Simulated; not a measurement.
**Ga2Sn: one candidate structure**

Aim: relax Ga2Sn from this start, TbCd2 type (P6/mmm, No. 191), and see where it ends.

Program: an electronic-structure code. Level of theory: DFT PBE, scalar-relativistic, plane waves, PAW. These are calculated values, not measurements.

## 1. Starting point

It takes space group P6/mmm (No. 191, hexagonal). The conventional cell has a = 4.523 Å, b = 4.523 Å, c = 3.181 Å, α = 90.00°, β = 90.00°, γ = 120.00°. Ga (site symmetry -6m2) is surrounded by 3 Ga at 2.61 Å. Sn (site symmetry 6/mmm) is surrounded by 12 Ga at 3.06 Å and 2 Sn at 3.18 Å.

Structure file:

```xyz
3
Lattice="4.5225 0.0000 0.0000 -2.2613 3.9166 0.0000 0.0000 0.0000 3.1810" Properties=species:S:1:pos:R:3 pbc="T T T"
Ga    0.0000    2.6111    1.5905
Ga    2.2613    1.3055    1.5905
Sn    0.0000    0.0000    0.0000
```

## 2. Probe: one point at the start

Contents of input.yaml:

```yaml
crystal:
  lattice:
    - [4.5225317259, 0.0, 0.0]
    - [-2.261265863, 3.9166273641, 0.0]
    - [0.0, 0.0, 3.1809869109]
  atoms:
    - { symbol: Ga, position: [0.3333333333, 0.6666666667, 0.5] }
    - { symbol: Ga, position: [0.6666666667, 0.3333333333, 0.5] }
    - { symbol: Sn, position: [0.0, 0.0, 0.0] }
basis:
  ecutwfc: 420
kpoints:
  mp_grid: { grid: [6, 6, 6] }
hamiltonian:
  xc: pbe
scf:
  occupations: { method: gaussian, width: 0.1 }
  lower_state_search: "off"
output:
  forces: true
  stress: true
  eigenvalues: true
```

Run with:

```
dft run input.yaml --threads 1 --pin off --max-ram 2560MiB --backend cpu --events-out ev --progress --plain --runs-dir out
```

The program printed (excerpt; [...] marks lines left out):

```text
Warning: RAYON_NUM_THREADS=1 ignored (pool sized by the plan → 1); use --threads N
[...]
Pseudopotentials: kind: paw
Pseudopotential: Ga, paw, valence charge 13, recommended cutoff 420 eV (normal), Ga.paw
Pseudopotential: Sn, paw, valence charge 14, recommended cutoff 420 eV (normal), Sn.paw
Functional definition: PBE
[...]
Crystal: 3 atoms, lattice volume = 56.345 Å³
Basis set: ecut = 420 eV, 1085 PW (Γ), exchange–correlation on 64×64×48 points (8 copies of the dense FFT grid, shifted against one another)
Bands: 24, of which v1, the nominal top of the filled ones, is band 20 counted from 1 (19 counted from 0)
Symmetry: 24 space group operations
Space group: P6/mmm (ITA 191), of the structure as read, at distance tolerance 3.8e-5 Å
k-points: 28 of 216
[...]
SCF iter   1: F=—  HF=-13589.670718 eV  |F-HF|=—  |Δ(HF+E_count)|=         —  Δρ=1.95e-3  dr2=2.68e-3  ethr=1.77e-3  ⟨swp⟩=5.5  Hψ=2799  notcnv=0
[...]
SCF iter   7: F=-13589.668534 eV  HF=-13589.668534 eV  |F-HF|=1.89e-8  |Δ(HF+E_count)|=   5.76e-8  Δρ=7.53e-6  dr2=1.48e-8  ethr=2.20e-10  ⟨swp⟩=4.0  Hψ=2359  notcnv=0
[...]
SCF converged after 7 iterations
Free energy (F): -13589.668534 eV
[...]
E sigma→0 (E₀):  -13589.665826 eV
Entropy (-TS):   -0.005418 eV (-1.806 meV/atom)
Fermi energy:    12.548333 eV
[...]
--- Forces (eV/Å), atoms counted from 1 ---
  atom   1  Ga    -0.00000000    -0.00000000     0.00000000
  atom   2  Ga     0.00000000     0.00000000     0.00000000
  atom   3  Sn    -0.00000000     0.00000000     0.00000000
[...]
--- Stress (GPa, compression-positive) ---
       13.446571      -0.000000       0.000000
       -0.000000      13.446571       0.000000
        0.000000       0.000000      11.639439
  P = ⅓ Tr σ = 12.8442 GPa (128.442 kbar)
--- Band table (eV; the first three rows and the last of 28) ---
  k-point 0: bands = ["-9.4205", "-9.2787", "-9.2787", "-9.2402", "-9.2402", "-2.7973", "-2.6642", "-2.6642", "-2.6266", "-2.6266", "-2.5613", "-2.5613", "-2.5474", "-2.4730", "-2.4730", "0.0926", "9.4675", "10.5264", "10.5628", "10.5628", "11.0201", "11.0201", "14.5195", "18.3322"]
[...]
```

It took 2.9 s on 1 thread of Arm Neoverse V1, shared host; peak memory 0.33 GiB.

From the probe: pressure 12.8 GPa, largest force 0.00 eV/Å, gap on this mesh none (metal). Stress or forces are large, so a loose relaxation on a coarse mesh comes first.

## 3. A loose first relaxation

input.yaml, as its differences from that of step 2:

```diff
@@ -22 +22,6 @@
   eigenvalues: true
+relax:
+  adjacent_minimum: "off"
+  f_tol: 0.04
+  max_steps: 70
+  cell: { stress_tol: 0.4 }
```

Run with:

```
dft run input.yaml --threads 1 --pin off --max-ram 2560MiB --backend cpu --events-out ev --progress --plain --runs-dir out
```

The program printed:

```text
Warning: RAYON_NUM_THREADS=1 ignored (pool sized by the plan → 1); use --threads N
Engine: dft, aarch64-unknown-linux-gnu
Pseudopotentials: kind: paw
Pseudopotential: Ga, paw, valence charge 13, recommended cutoff 420 eV (normal), Ga.paw
Pseudopotential: Sn, paw, valence charge 14, recommended cutoff 420 eV (normal), Sn.paw
Functional definition: PBE
  parameter kappa = 0.804
  parameter beta = 0.06672455060314922
  exchange = pbe_x(kappa = kappa, mu = beta*pi^2/3)
  correlation = pbe_c(beta = beta)
Crystal: 3 atoms, lattice volume = 56.345 Å³
Basis set: ecut = 420 eV, 1085 PW (Γ), exchange–correlation on 64×64×48 points (8 copies of the dense FFT grid, shifted against one another)
Bands: 24, of which v1, the nominal top of the filled ones, is band 20 counted from 1 (19 counted from 0)
Symmetry: 24 space group operations
Space group: P6/mmm (ITA 191), of the structure as read, at distance tolerance 3.8e-5 Å
k-points: 28 of 216
Non-local potential: Ga, projectors of the file, l = 0: 2, l = 1: 2, l = 2: 3, l = 3: 1
Non-local potential: Sn, projectors of the file, l = 0: 2, l = 1: 2, l = 2: 2, l = 3: 2
PAW form: soft (Blöchl's): semilocal exchange-correlation on the pseudo side does not see the compensation charge
PAW one-centre angular grid: Ga, 590 points (default); XC on 64 Gauss nodes
PAW one-centre angular grid: Sn, 590 points (default); XC on 64 Gauss nodes
Initial density: superposition of atomic densities (neutral atoms: chi_scale 0, normalization atom), corrected by the library's trained network
Initial wavefunctions: pseudopotential atomic-orbital guess
Functional: x = pbe(κ = 0.804, μ = 0.2195149727645171), c = pbe(β = 0.06672455060314922)
SCF iter   1: F=—  HF=-13589.670719 eV  |F-HF|=—  |Δ(HF+E_count)|=         —  Δρ=1.95e-3  dr2=2.68e-3  ethr=1.77e-3  ⟨swp⟩=5.5  Hψ=2799  notcnv=0
preconditioner: auto → Resta (q_TF=auto, 2.577 Å⁻¹)  ε∞=4.3  [insulator: Δε(μ)=0.188 eV  Ē_g=17.245 eV  σ=0.100 eV  W_gap=0.59  n_scr=20 (ndim 8)  ℏωp=31.3 eV  f_vac=0.000  D(μ)=1.10/eV (n_scr^D=6)  ε∞_Penn≈4.3]
SCF iter   2: F=—  HF=-13589.668659 eV  |F-HF|=—  |Δ(HF+E_count)|=   2.06e-3  Δρ=1.47e-3  dr2=1.00e-3  ethr=6.71e-6  ⟨swp⟩=2.1  Hψ=1379  notcnv=0
SCF iter   3: F=—  HF=-13589.668642 eV  |F-HF|=—  |Δ(HF+E_count)|=   1.70e-5  Δρ=5.09e-4  dr2=1.89e-4  ethr=2.50e-6  ⟨swp⟩=2.0  Hψ=1085  notcnv=0
SCF iter   4: F=—  HF=-13589.668548 eV  |F-HF|=—  |Δ(HF+E_count)|=   9.40e-5  Δρ=1.94e-4  dr2=1.23e-5  ethr=4.73e-7  ⟨swp⟩=2.0  Hψ=1088  notcnv=0
SCF iter   5: F=—  HF=-13589.668534 eV  |F-HF|=—  |Δ(HF+E_count)|=   1.35e-5  Δρ=9.00e-5  dr2=2.54e-6  ethr=3.06e-8  ⟨swp⟩=2.1  Hψ=1126  notcnv=0
SCF iter   6: F=—  HF=-13589.668534 eV  |F-HF|=—  |Δ(HF+E_count)|=   4.39e-8  Δρ=1.75e-5  dr2=8.80e-8  ethr=2.50e-10  ⟨swp⟩=4.2  Hψ=3238  notcnv=0
SCF iter   7: F=-13589.668534 eV  HF=-13589.668534 eV  |F-HF|=1.89e-8  |Δ(HF+E_count)|=   5.77e-8  Δρ=7.53e-6  dr2=1.48e-8  ethr=2.20e-10  ⟨swp⟩=4.0  Hψ=2359  notcnv=0
SCF 1 converged in 7 iterations: F = -13589.668534 eV  dr2 = 1.48e-8
relax step   1: F+E_penalty+E_count = -13589.66853437 eV  Δ(F+E_penalty+E_count) = +0.000e0 eV  max|allowed force component| = 5.705e-17 eV/Å  Δτ_max = 0.0000 Å  P = +12.844 GPa  Ω = 56.345 Å³  (7 SCF iters, dr2 threshold 1.00e-7 eV, accepted)
Crystal: 3 atoms, lattice volume = 63.711 Å³
Basis set: ecut = 420 eV, 1277 PW (Γ), exchange–correlation on 64×64×48 points (8 copies of the dense FFT grid, shifted against one another)
Initial density: handed on by an earlier stage of this run
Initial wavefunctions: those handed on with the density
iter 1 solved again at ethr=2.30e-5 eV; its pass at ethr=3.10e-3 eV (dr2=9.21e-3 eV) is discarded
SCF iter   1: F=—  HF=-13590.004674 eV  |F-HF|=—  |Δ(HF+E_count)|=         —  Δρ=3.37e-3  dr2=1.00e-2  ethr=2.30e-5  ⟨swp⟩=2.0  Hψ=4487  notcnv=0
preconditioner: auto → Kerker (q_TF=auto, 2.525 Å⁻¹)  [metal: Δε(μ)=0.041 eV  Ē_g=16.839 eV  σ=0.100 eV  W_gap=0.23  n_scr=20 (ndim 8)  ℏωp=29.4 eV  f_vac=0.000  D(μ)=1.84/eV (n_scr^D=8)]
SCF iter   2: F=—  HF=-13590.002588 eV  |F-HF|=—  |Δ(HF+E_count)|=   2.09e-3  Δρ=2.11e-3  dr2=4.16e-3  ethr=2.30e-5  ⟨swp⟩=1.1  Hψ=731  notcnv=0
SCF iter   3: F=—  HF=-13590.001590 eV  |F-HF|=—  |Δ(HF+E_count)|=   9.99e-4  Δρ=5.33e-4  dr2=1.85e-4  ethr=1.04e-5  ⟨swp⟩=2.0  Hψ=1083  notcnv=0
SCF iter   4: F=—  HF=-13590.001349 eV  |F-HF|=—  |Δ(HF+E_count)|=   2.40e-4  Δρ=3.02e-4  dr2=2.31e-5  ethr=4.62e-7  ⟨swp⟩=2.3  Hψ=1321  notcnv=0
SCF iter   5: F=—  HF=-13590.001345 eV  |F-HF|=—  |Δ(HF+E_count)|=   4.00e-6  Δρ=6.27e-5  dr2=4.02e-6  ethr=5.78e-8  ⟨swp⟩=2.0  Hψ=1224  notcnv=0
SCF iter   6: F=-13590.001344 eV  HF=-13590.001344 eV  |F-HF|=2.71e-8  |Δ(HF+E_count)|=   1.19e-6  Δρ=1.54e-5  dr2=1.04e-7  ethr=7.50e-10  ⟨swp⟩=5.0  Hψ=3699  notcnv=0
SCF 2 converged in 6 iterations: F = -13590.001344 eV  dr2 = 1.04e-7
relax step   2: F+E_penalty+E_count = -13590.00134406 eV  Δ(F+E_penalty+E_count) = -3.328e-1 eV  max|allowed force component| = 3.701e-17 eV/Å  Δτ_max = 0.0000 Å  P = +2.956 GPa  Ω = 63.711 Å³  energy of the carried Pulay correction = -2.397e-3 eV  (6 SCF iters, dr2 threshold 3.00e-7 eV, accepted)
Crystal: 3 atoms, lattice volume = 66.247 Å³
iter 1 solved again at ethr=3.98e-6 eV; its pass at ethr=3.10e-3 eV (dr2=1.59e-3 eV) is discarded
SCF iter   1: F=—  HF=-13590.030719 eV  |F-HF|=—  |Δ(HF+E_count)|=         —  Δρ=1.31e-3  dr2=1.75e-3  ethr=3.98e-6  ⟨swp⟩=2.0  Hψ=4291  notcnv=0
preconditioner: auto → Kerker (q_TF=auto, 2.508 Å⁻¹)  [metal: Δε(μ)=0.010 eV  Ē_g=16.668 eV  σ=0.100 eV  W_gap=0.05  n_scr=20 (ndim 8)  ℏωp=28.9 eV  f_vac=0.000  D(μ)=2.27/eV (n_scr^D=20)]
SCF iter   2: F=—  HF=-13590.030394 eV  |F-HF|=—  |Δ(HF+E_count)|=   3.25e-4  Δρ=8.65e-4  dr2=7.70e-4  ethr=3.98e-6  ⟨swp⟩=1.0  Hψ=672  notcnv=0
SCF iter   3: F=—  HF=-13590.030206 eV  |F-HF|=—  |Δ(HF+E_count)|=   1.88e-4  Δρ=9.29e-5  dr2=7.17e-6  ethr=1.92e-6  ⟨swp⟩=2.3  Hψ=970  notcnv=0
SCF iter   4: F=—  HF=-13590.030195 eV  |F-HF|=—  |Δ(HF+E_count)|=   1.09e-5  Δρ=1.10e-4  dr2=4.47e-6  ethr=1.79e-8  ⟨swp⟩=3.0  Hψ=1479  notcnv=0
SCF iter   5: F=—  HF=-13590.030194 eV  |F-HF|=—  |Δ(HF+E_count)|=   6.58e-7  Δρ=2.91e-5  dr2=7.37e-7  ethr=1.12e-8  ⟨swp⟩=2.0  Hψ=1238  notcnv=0
SCF iter   6: F=-13590.030194 eV  HF=-13590.030194 eV  |F-HF|=4.63e-8  |Δ(HF+E_count)|=   2.48e-7  Δρ=1.09e-5  dr2=1.03e-7  ethr=7.50e-10  ⟨swp⟩=6.4  Hψ=3177  notcnv=0
SCF 3 converged in 6 iterations: F = -13590.030194 eV  dr2 = 1.03e-7
relax step   3: F+E_penalty+E_count = -13590.03019396 eV  Δ(F+E_penalty+E_count) = -2.885e-2 eV  max|allowed force component| = 1.696e-17 eV/Å  Δτ_max = 0.0000 Å  P = +0.847 GPa  Ω = 66.247 Å³  energy of the carried Pulay correction = -3.153e-3 eV  (6 SCF iters, dr2 threshold 3.00e-7 eV, accepted)
Crystal: 3 atoms, lattice volume = 67.318 Å³
Basis set: ecut = 420 eV, 1283 PW (Γ), exchange–correlation on 64×64×48 points (8 copies of the dense FFT grid, shifted against one another)
iter 1 solved again at ethr=8.80e-7 eV; its pass at ethr=3.10e-3 eV (dr2=3.52e-4 eV) is discarded
SCF iter   1: F=—  HF=-13590.033289 eV  |F-HF|=—  |Δ(HF+E_count)|=         —  Δρ=6.12e-4  dr2=3.99e-4  ethr=8.80e-7  ⟨swp⟩=2.3  Hψ=4210  notcnv=0
preconditioner: auto → Kerker (q_TF=auto, 2.502 Å⁻¹)  [metal: Δε(μ)=0.027 eV  Ē_g=16.609 eV  σ=0.100 eV  W_gap=0.15  n_scr=20 (ndim 8)  ℏωp=28.6 eV  f_vac=0.000  D(μ)=2.35/eV (n_scr^D=20)]
SCF iter   2: F=—  HF=-13590.033215 eV  |F-HF|=—  |Δ(HF+E_count)|=   7.37e-5  Δρ=3.99e-4  dr2=1.69e-4  ethr=8.80e-7  ⟨swp⟩=1.0  Hψ=672  notcnv=0
SCF iter   3: F=—  HF=-13590.033178 eV  |F-HF|=—  |Δ(HF+E_count)|=   3.70e-5  Δρ=7.62e-5  dr2=3.14e-6  ethr=4.21e-7  ⟨swp⟩=3.0  Hψ=1101  notcnv=0
SCF iter   4: F=—  HF=-13590.033173 eV  |F-HF|=—  |Δ(HF+E_count)|=   5.07e-6  Δρ=3.44e-5  dr2=6.52e-7  ethr=7.50e-10  ⟨swp⟩=7.7  Hψ=3777  notcnv=0
SCF iter   5: F=-13590.033173 eV  HF=-13590.033173 eV  |F-HF|=2.72e-8  |Δ(HF+E_count)|=   2.71e-8  Δρ=9.43e-6  dr2=9.24e-8  ethr=7.50e-10  ⟨swp⟩=5.8  Hψ=2942  notcnv=0
SCF 4 converged in 5 iterations: F = -13590.033173 eV  dr2 = 9.24e-8
relax step   4: F+E_penalty+E_count = -13590.03317309 eV  Δ(F+E_penalty+E_count) = -2.979e-3 eV  max|allowed force component| = 5.551e-17 eV/Å  Δτ_max = 0.0000 Å  P = +0.102 GPa  Ω = 67.318 Å³  energy of the carried Pulay correction = -3.463e-3 eV  (5 SCF iters, dr2 threshold 3.00e-7 eV, accepted)
Basis set: ecut = 420 eV, 1283 PW (Γ), exchange–correlation on 72×72×48 points (8 copies of the dense FFT grid, shifted against one another)
Initial wavefunctions: pseudopotential atomic-orbital guess (no wavefunctions were taken with the density)
iter 1 solved again at ethr=2.48e-7 eV; its pass at ethr=3.10e-3 eV (dr2=9.91e-5 eV) is discarded
SCF iter   1: F=—  HF=-13590.027522 eV  |F-HF|=—  |Δ(HF+E_count)|=         —  Δρ=1.58e-3  dr2=4.00e-5  ethr=2.48e-7  ⟨swp⟩=2.5  Hψ=4322  notcnv=0
preconditioner: auto → Kerker (q_TF=auto, 2.502 Å⁻¹)  [metal: Δε(μ)=0.034 eV  Ē_g=16.603 eV  σ=0.100 eV  W_gap=0.19  n_scr=20 (ndim 8)  ℏωp=28.6 eV  f_vac=0.000  D(μ)=2.31/eV (n_scr^D=20)]
SCF iter   2: F=—  HF=-13590.034484 eV  |F-HF|=—  |Δ(HF+E_count)|=   6.96e-3  Δρ=8.02e-4  dr2=1.01e-5  ethr=1.00e-7  ⟨swp⟩=2.0  Hψ=807  notcnv=0
SCF iter   3: F=—  HF=-13590.036756 eV  |F-HF|=—  |Δ(HF+E_count)|=   2.27e-3  Δρ=2.41e-5  dr2=7.38e-8  ethr=2.52e-8  ⟨swp⟩=2.0  Hψ=811  notcnv=0
SCF iter   4: F=—  HF=-13590.036762 eV  |F-HF|=—  |Δ(HF+E_count)|=   5.92e-6  Δρ=5.20e-6  dr2=1.88e-8  ethr=1.85e-10  ⟨swp⟩=2.0  Hψ=1100  notcnv=0
SCF iter   5: F=—  HF=-13590.036762 eV  |F-HF|=—  |Δ(HF+E_count)|=   1.44e-8  Δρ=2.53e-6  dr2=7.85e-9  ethr=4.71e-11  ⟨swp⟩=2.0  Hψ=1039  notcnv=0
SCF iter   6: F=-13590.036762 eV  HF=-13590.036762 eV  |F-HF|=8.73e-11  |Δ(HF+E_count)|=  5.73e-10  Δρ=8.16e-7  dr2=3.34e-10  ethr=4.80e-12  ⟨swp⟩=3.1  Hψ=2499  notcnv=0
SCF 5 converged in 6 iterations: F = -13590.036762 eV  dr2 = 3.34e-10
relax step   5: F+E_penalty+E_count = -13590.03676161 eV  Δ(F+E_penalty+E_count) = -3.589e-3 eV  max|allowed force component| = 5.860e-17 eV/Å  Δτ_max = 0.0000 Å  P = +0.133 GPa  Ω = 67.318 Å³  stress off target by 1.59e-1 GPa  SCF on the basis re-selected at this cell (its energy is not comparable with the rows above)  (6 SCF iters)
basis re-selected at this cell: Δ(F+E_penalty+E_count) = -3.589e-3 eV, ΔP = +0.031 GPa vs the last step (what re-selecting the basis moved, of the pressure what is left beyond the Pulay correction that the steps carried, after the strain that the cell walked since its last selection, with what the two solves' SCF thresholds leave and, on support functions, any second-order correction that the steps lacked; it is no measure of the basis error at this ecutwfc). The dense FFT grid was sized anew with the basis: this SCF ran on 36×36×24 points, the steps before it on 32×32×24, so part of this shift can come from that change (see relax.cell in the input reference). This SCF's stress stands 1.59e-1 GPa from its target on what of the cell is left free (relax.cell.stress_tol is 4.00e-1 GPa) and its largest allowed force component is 5.86e-17 eV/Å (relax.f_tol is 4.00e-2 eV/Å): within both
SCF converged after 6 iterations
Free energy (F): -13590.036762 eV
Harris-Foulkes:  -13590.036762 eV  (|F-HF|=8.73e-11)
Internal energy: -13590.025201 eV  (E = F + TS)
E sigma→0 (E₀):  -13590.030981 eV
Entropy (-TS):   -0.011561 eV (-3.854 meV/atom)
Fermi energy:    9.879718 eV
--- Per-component energies (eV) ---
  E_band       = -166.696803
  E_kinetic    = 414.473509
  E_local      = -4533.388905  (includes V_loc(G=0)·N_el)
  E_nonlocal   = 810.796866
  E_hartree    = 2257.820862
  E_xc         = -521.549170
  E_vxc        = -212.310224  (∫ρ·V_xc dr)
  E_paw        = -8104.569579  (= ΣΔE_a)
  E_vpaw       = -1161.910710  (= ΣTr[D̂ρ^β])
  E_aug_tail   = -0.000214  (compensation charges beyond the density's cutoff)
  E_ewald      = -3913.608570
  E_smearing   = -0.011561  (= −TS)
  E_closure    = -0.000000  (closes the sum)
  Σ components = -13590.036762   (vs F -13590.036762, Δ=0.00e0)
--- Forces (eV/Å), atoms counted from 1 ---
  atom   1  Ga    -0.00000000     0.00000000     0.00000000
  atom   2  Ga     0.00000000    -0.00000000     0.00000000
  atom   3  Sn    -0.00000000    -0.00000000     0.00000000
  max |Σ_I F_I| component: 9.25e-18 eV/Å
--- Stress (GPa, compression-positive) ---
        0.159352      -0.000000       0.000000
       -0.000000       0.159352       0.000000
        0.000000       0.000000       0.079457
  P = ⅓ Tr σ = 0.1327 GPa (1.327 kbar)
--- Band table (eV; the first three rows and the last of 28) ---
  k-point 0: bands = ["-11.8799", "-11.7993", "-11.7993", "-11.7817", "-11.7817", "-5.2082", "-5.1164", "-5.1164", "-5.1017", "-5.1017", "-5.0446", "-5.0356", "-5.0356", "-5.0032", "-5.0032", "-1.1471", "6.3005", "7.5650", "8.3515", "8.3515", "8.7921", "8.7921", "11.6773", "15.2603"]
  k-point 1: bands = ["-11.8450", "-11.7980", "-11.7980", "-11.7943", "-11.7943", "-5.1923", "-5.1173", "-5.1173", "-5.1094", "-5.1094", "-5.0335", "-5.0335", "-5.0225", "-5.0091", "-5.0091", "-0.7752", "6.1697", "7.8860", "8.7486", "8.7486", "9.0817", "9.0817", "9.5669", "16.2039"]
  k-point 2: bands = ["-11.8194", "-11.8194", "-11.7953", "-11.7953", "-11.7749", "-5.1611", "-5.1314", "-5.1314", "-5.1124", "-5.1124", "-5.0305", "-5.0305", "-5.0194", "-5.0194", "-4.9781", "0.3348", "4.5601", "8.8163", "8.9969", "9.8213", "9.8213", "9.8936", "9.8936", "13.0487"]
  k-point 27: bands = ["-11.8340", "-11.8340", "-11.7911", "-11.7911", "-11.7369", "-5.2333", "-5.1784", "-5.1428", "-5.1428", "-5.0922", "-5.0922", "-5.0099", "-4.9657", "-4.9657", "-4.8920", "4.0043", "4.5935", "4.5935", "5.5297", "7.0242", "7.0242", "13.0307", "14.2772", "14.2772"]
--- Relaxed structure (4 steps of the walk, 4 accepted, 1 SCFs on fresh bases) ---
  F+E_penalty+E_count = -13590.03676161 eV   max|allowed force component| = 5.860e-17 eV/Å   (the final SCF, on the basis selected at the relaxed cell)
  cell:  # Å, volume = 67.3181 Å³
    - [4.792562434101762, 3.059114240122082e-11, 0.0]
    - [-2.3962812170773735, 4.150480817139814, 0.0]
    - [0.0, 0.0, 3.384274527778061]
  atoms:
    - { symbol: Ga, position: [0.33333333333333326, 0.6666666666666667, 0.5] }
    - { symbol: Ga, position: [0.6666666666666667, 0.3333333333333333, 0.5] }
    - { symbol: Sn, position: [8.235344078177699e-35, 2.646472844804905e-36, 0.0] }
```

Wall time 15 s (1 thread of Arm Neoverse V1, shared host); peak memory 0.36 GiB.

Step by step:

```
step  energy from step 1 (eV/cell)  largest force component (eV/Å)  pressure (GPa)  volume (Å³)
   1                        0.0000                          0.0000           12.84        56.35
   2                       -0.3328                          0.0000            2.96        63.71
   3                       -0.3617                          0.0000            0.85        66.25
   4                       -0.3646                          0.0000            0.10        67.32
   5                       -0.3682                          0.0000            0.13        67.32
```

Step 1 is the start. Step 5 repeats the geometry before it on a plane-wave basis chosen anew for that cell, so its energy need not be comparable with the rows above.

|  | before | after | change |
| --- | --- | --- | --- |
| a (Å) | 4.523 | 4.793 | +6.0 % |
| b (Å) | 4.523 | 4.793 | +6.0 % |
| c (Å) | 3.181 | 3.384 | +6.4 % |
| volume (Å³/atom) | 18.78 | 22.44 | +19.5 % |
| shortest distance (Å) | 2.611 | 2.767 | +6.0 % |
| space group (0.01 Å) | P6/mmm | P6/mmm | same |

The run keeps the 24 symmetry operations of the start, so it could not have lowered the symmetry.

(Part 1 of 2 ends here.)
